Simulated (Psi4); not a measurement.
# Be2S2 ((BeS)2 ring) at MP2/aug-pcseg-3 (density fitting, density fitting for correlation, sweep point 4)

Aim: the vertical ionisation energy of Be2S2 ((BeS)2 ring) at MP2/aug-pcseg-3 (density fitting, density fitting for correlation, sweep point 4), from 2 runs. 

The calculation is run with Psi4 1.11.

### Step 1. The structure to begin with

The species is Be2S2 (4 atoms), meant as a singlet with charge 0. Geometry: a GFN2-xTB relaxation, a rough one for these elements and not checked as a minimum.

Bond lengths: Be1–S2 1.971 Å, S2–Be3 1.976 Å, Be1–S4 1.975 Å, Be3–S4 1.972 Å. Angles: Be1–S2–Be3 60.4°, S2–Be1–S4 119.6°, S2–Be3–S4 119.6°, Be1–S4–Be3 60.4°.

### Step 2. The energy at MP2/aug-pcseg-3 (density fitting, density fitting for correlation, sweep point 4)

be2s2.inp reads:

```
memory 1600 MB

molecule {
  0 1
  Be    -0.30917809     0.86632604    -1.63465089
  S      2.92523935     1.34486139     0.14913719
  Be     0.30906471    -0.86632604     1.63616267
  S     -2.92512597    -1.34486139    -0.15064897
  units bohr
  symmetry c1
}

set reference rhf
set puream true
set scf_type df
set num_frozen_docc 10

energy("mp2/aug-pcseg-3")
```

On the command line:

```bash
$ psi4 -n 1 be2s2.inp be2s2.out
```

be2s2.out:

```text
[...]
  Running in c1 symmetry.
[...]
  Nuclear repulsion =  112.621846784289176
[...]
  Multiplicity = 1
[...]
  Nalpha       = 20
  Nbeta        = 20
[...]
    Number of basis functions: 272
[...]
   @DF-RHF iter   1:  -824.40465025637661   -7.83483e-01   1.59011e-03 DIIS/ADIIS
[...]
   @DF-RHF iter  10:  -824.50253525458436   -5.00222e-11   4.94322e-09 DIIS
[...]
    Orbital Energies [Eh]
    ---------------------
    Doubly Occupied:
       1A    -91.871675     2A    -91.871673     3A     -8.915771
       4A     -8.915762     5A     -6.596811     6A     -6.596809
       7A     -6.596541     8A     -6.596538     9A     -6.596252
      10A     -6.596250    11A     -4.742227    12A     -4.741510
      13A     -0.926101    14A     -0.892052    15A     -0.507476
      16A     -0.429791    17A     -0.415430    18A     -0.403057
      19A     -0.402125    20A     -0.342949
[...]
  @DF-RHF Final Energy:  -824.50253525458436
   => Energetics <=
    Nuclear Repulsion Energy =            112.6218467842891755
    One-Electron Energy =               -1364.3351668133725525
    Two-Electron Energy =                 427.2107847744990750
    Total Energy =                       -824.5025352545843589
[...]
 Multipole Moments:
 ------------------------------------------------------------------------------------
     Multipole            Electronic (a.u.)      Nuclear  (a.u.)        Total (a.u.)
 ------------------------------------------------------------------------------------
 L = 1.  Multiply by 2.5417464519 to convert [e a0] to [Debye]
 Dipole X            :         -0.0000982            0.0000902           -0.0000080
 Dipole Y            :         -0.0004086           -0.0000000           -0.0004086
 Dipole Z            :          0.0033506           -0.0012030            0.0021476
 Magnitude           :                                                    0.0021861
[...]
```

Wall time 16 s (1 thread of AMD EPYC, shared host); peak memory 0.59 GiB.

### Step 3. The doublet cation, same level

be2s2.dat reads:

```
memory 1.6 GB

molecule {
  1 2
  Be    -0.30917809     0.86632604    -1.63465089
  S      2.92523935     1.34486139     0.14913719
  Be     0.30906471    -0.86632604     1.63616267
  S     -2.92512597    -1.34486139    -0.15064897
  units bohr
  symmetry c1
}

set basis aug-pcseg-3
set reference uhf
set puream true
set scf_type df
set num_frozen_docc 10
set maxiter 150

energy_value = energy("mp2")
print_variables()
```

On the command line:

```bash
$ psi4 -i be2s2.dat -o be2s2.out -n 1
```

be2s2.out:

```text
[...]
  Running in c1 symmetry.
[...]
  Nuclear repulsion =  112.621846784289176
[...]
  Multiplicity = 2
[...]
  Nalpha       = 20
  Nbeta        = 19
[...]
    Number of basis functions: 272
[...]
   @DF-UHF iter   1:  -824.14583906828170   -5.24672e-01   1.10760e-03 DIIS/ADIIS
[...]
   @DF-UHF iter  14:  -824.20292598525941   -4.29736e-11   7.96910e-09 DIIS
[...]
   @S^2 Observed:                9.072969380E-01
[...]
    Orbital Energies [Eh]
    ---------------------
    Alpha Occupied:
       1A    -92.138948     2A    -92.138911     3A     -9.181009
       4A     -9.180970     5A     -6.872669     6A     -6.872627
       7A     -6.859224     8A     -6.859187     9A     -6.859074
      10A     -6.859038    11A     -4.958204    12A     -4.957505
      13A     -1.193094    14A     -1.165404    15A     -0.746048
      16A     -0.676901    17A     -0.665650    18A     -0.658919
      19A     -0.643862    20A     -0.638764
    Alpha Virtual:
      21A     -0.181801    22A     -0.129194    23A     -0.103189
      24A     -0.088428    25A     -0.077695    26A     -0.070341
[...]
  @DF-UHF Final Energy:  -824.20292598525941
   => Energetics <=
    Nuclear Repulsion Energy =            112.6218467842891755
    One-Electron Energy =               -1354.4665122654159859
    Two-Electron Energy =                 417.6417394958675118
    Total Energy =                       -824.2029259852592986
  UHF NO Occupations:
  HONO-2 :   18  A 1.9972219
  HONO-1 :   19  A 1.9271570
[...]
 Multipole Moments:
 ------------------------------------------------------------------------------------
     Multipole            Electronic (a.u.)      Nuclear  (a.u.)        Total (a.u.)
 ------------------------------------------------------------------------------------
 L = 1.  Multiply by 2.5417464519 to convert [e a0] to [Debye]
 Dipole X            :          0.0003912            0.0000902            0.0004814
 Dipole Y            :         -0.0001772           -0.0000000           -0.0001772
 Dipole Z            :          0.0035205           -0.0012030            0.0023175
 Magnitude           :                                                    0.0023736
[...]
```

It took 22 s on 1 thread of AMD EPYC, shared host; peak memory 0.59 GiB.

### Step 4. Outcome

Level: MP2/aug-pcseg-3 (density fitting, density fitting for correlation, sweep point 4), 10 core orbitals frozen.

```
                                                                  quantity          value
                                               singlet Be2S2: total energy  -824.98722 Eh
                        singlet Be2S2: HOMO energy (Hartree–Fock orbitals)       -9.33 eV
                        singlet Be2S2: LUMO energy (Hartree–Fock orbitals)       -0.43 eV
                      singlet Be2S2: HOMO–LUMO gap (Hartree–Fock orbitals)        8.91 eV
               singlet Be2S2: correlation energy (10 core orbitals frozen)     -484.7 mEh
                                              doublet cation: total energy  -824.64419 Eh
doublet cation: HOMO energy (Hartree–Fock orbitals) (highest over α and β)      -14.57 eV
 doublet cation: LUMO energy (Hartree–Fock orbitals) (lowest over α and β)       -7.04 eV
              doublet cation: correlation energy (10 core orbitals frozen)     -441.3 mEh
                         doublet cation: ⟨S²⟩ of the reference determinant          0.907
                        vertical ionisation energy (to the doublet cation)       9.334 eV
```

Removing an electron at fixed nuclei costs 9.33 eV (901 kJ/mol). ⟨S²⟩ (doublet cation) is 0.91 where a pure doublet has 0.75: the reference is spin-contaminated.
